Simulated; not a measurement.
# CCl₂FGeN: geometry optimisation

The task: find the minimum of CCl₂FGeN nearest to the start.

Method: RKS PBE-D4/def2-SVPD; program: unnamed code.

## (1) The starting structure

6 atoms, charge 0, spin multiplicity 1.

Atoms are counted from 1 here; the program's logs count them from 0.

Bond lengths: N1–C2 1.171 Å, C2–Ge3 1.914 Å, Ge3–F4 1.748 Å, Ge3–Cl5 2.139 Å, Ge3–Cl6 2.139 Å. Angles: N1–C2–Ge3 178.8°, C2–Ge3–F4 107.1°, C2–Ge3–Cl5 110.5°, C2–Ge3–Cl6 110.6°, F4–Ge3–Cl5 108.3°, F4–Ge3–Cl6 108.2°, Cl5–Ge3–Cl6 112.0°.

As a file:

```xyz
6

N     1.71616   -1.62331    1.07647
C     0.92497   -0.91698    0.57941
Ge   -0.34331    0.26918   -0.22520
F    -1.64692   -0.71660   -0.84587
Cl    0.54413    1.31675   -1.86556
Cl   -1.15303    1.60697    1.23455
```

## (2) Relaxation

input.yaml

```yaml
crystal:
  periodic: [false, false, false]
  atoms:
    - { symbol: "N", position_ang: [1.71616, -1.623313, 1.076471] }
    - { symbol: C, position_ang: [0.924969, -0.916977, 0.579413] }
    - { symbol: Ge, position_ang: [-0.343307, 0.269179, -0.225205] }
    - { symbol: F, position_ang: [-1.646916, -0.716604, -0.84587] }
    - { symbol: Cl, position_ang: [0.544126, 1.316749, -1.865562] }
    - { symbol: Cl, position_ang: [-1.153032, 1.606966, 1.234553] }
basis:
  gaussian: { orbitals: def2-SVPD }
hamiltonian:
  xc: pbe
  dispersion: d4
output:
  forces: true
relax:
  f_tol: 0.003
  max_steps: 120
```

Run with:

```bash
> dft run input.yaml --threads 1 --pin off --max-ram 2560MiB --backend cpu --events-out ev --progress --plain --runs-dir out
```

Output (excerpt; [...] marks lines left out):

```text
Warning: RAYON_NUM_THREADS=1 ignored (pool sized by the plan → 1); use --threads N
[...]
Functional definition: PBE
[...]
1490 factors; their error is unknown
[...]
mean field -86767.41875448 eV, -3188.6438261584 hartree, gradient 5.0e-5 eV, S^2 0.000000; 0 other end points of the search recorded, 0 dependent functions left out
[...]
reference -86767.41880565 eV, -3188.6438280389 hartree; 44, 44 occupied and 111, 111 virtual orbitals, 1490 factors
relax step   1: F+E_penalty+E_count = -86767.62953432 eV  Δ(F+E_penalty+E_count) = +0.000e0 eV  max|allowed force component| = 1.877e-2 eV/Å  Δτ_max = 0.0000 Å  (29 SCF iters, accepted)
[...]
relax step   3: F+E_penalty+E_count = -86767.62959570 eV  Δ(F+E_penalty+E_count) = -5.184e-6 eV  max|allowed force component| = 3.374e-3 eV/Å  Δτ_max = 0.0012 Å  (22 SCF iters, accepted)
[...]
relax step   4: F+E_penalty+E_count = -86767.62960043 eV  Δ(F+E_penalty+E_count) = -4.732e-6 eV  max|allowed force component| = 2.420e-3 eV/Å  Δτ_max = 0.0015 Å  (32 SCF iters, accepted)
1490 factors; their error is unknown
mean field -86767.41885058 eV, -3188.6438296899 hartree, gradient 2.6e-5 eV, S^2 0.000000; 1 other end points of the search recorded, 0 dependent functions left out
[...]
reference -86767.41890173 eV, -3188.6438315696 hartree; 44, 44 occupied and 111, 111 virtual orbitals, 1490 factors
Total energy: -86767.62965158 eV, -3188.6515764839 hartree
Atom 0 at     1.712969    -1.626514     1.076425 Å, force    -0.002420     0.001381    -0.001530 eV/Å
Atom 1 at     0.925118    -0.916899     0.579028 Å, force     0.001603    -0.000745     0.000881 eV/Å
Atom 2 at    -0.342996     0.270506    -0.225457 Å, force     0.000278     0.001384     0.000104 eV/Å
Atom 3 at    -1.642933    -0.721346    -0.843788 Å, force     0.000343    -0.000668     0.000224 eV/Å
Atom 4 at     0.542174     1.320536    -1.865608 Å, force    -0.000108    -0.000720     0.000663 eV/Å
Atom 5 at    -1.152332     1.609718     1.233201 Å, force     0.000302    -0.000632    -0.000342 eV/Å
Dipole moment:    -0.101270     0.368814    -0.089934 e Å
```

Run time: 34 s. Hardware: 1 thread of Arm Neoverse V2, shared host; peak memory 0.23 GiB.

Energy and force along the way:

```csv
step,energy from step 1 (eV),largest force component (eV/Å)
1,0.0000,0.0188
2,-0.0001,0.0055
3,-0.0001,0.0034
4,-0.0001,0.0024
```

Bonds that changed most:

```csv
bond,before (Å),after (Å),change (Å)
C2–Ge3,1.914,1.914,+0.001
Ge3–F4,1.748,1.748,-0.000
N1–C2,1.171,1.171,-0.000
Ge3–Cl5,2.139,2.139,+0.000
Ge3–Cl6,2.139,2.139,-0.000
```

## (3) Results

```
             quantity      value
        energy gained  0.0001 eV
root mean square move    0.004 Å
        dipole moment     1.89 D
```

What this shows: Bond lengths: N1–C2 1.171 Å, C2–Ge3 1.914 Å, Ge3–F4 1.748 Å, Ge3–Cl5 2.139 Å, Ge3–Cl6 2.139 Å. Angles: N1–C2–Ge3 179.0°, C2–Ge3–F4 106.8°, C2–Ge3–Cl5 110.6°, C2–Ge3–Cl6 110.6°, F4–Ge3–Cl5 108.4°, F4–Ge3–Cl6 108.4°, Cl5–Ge3–Cl6 111.8°. No frequencies were computed here.
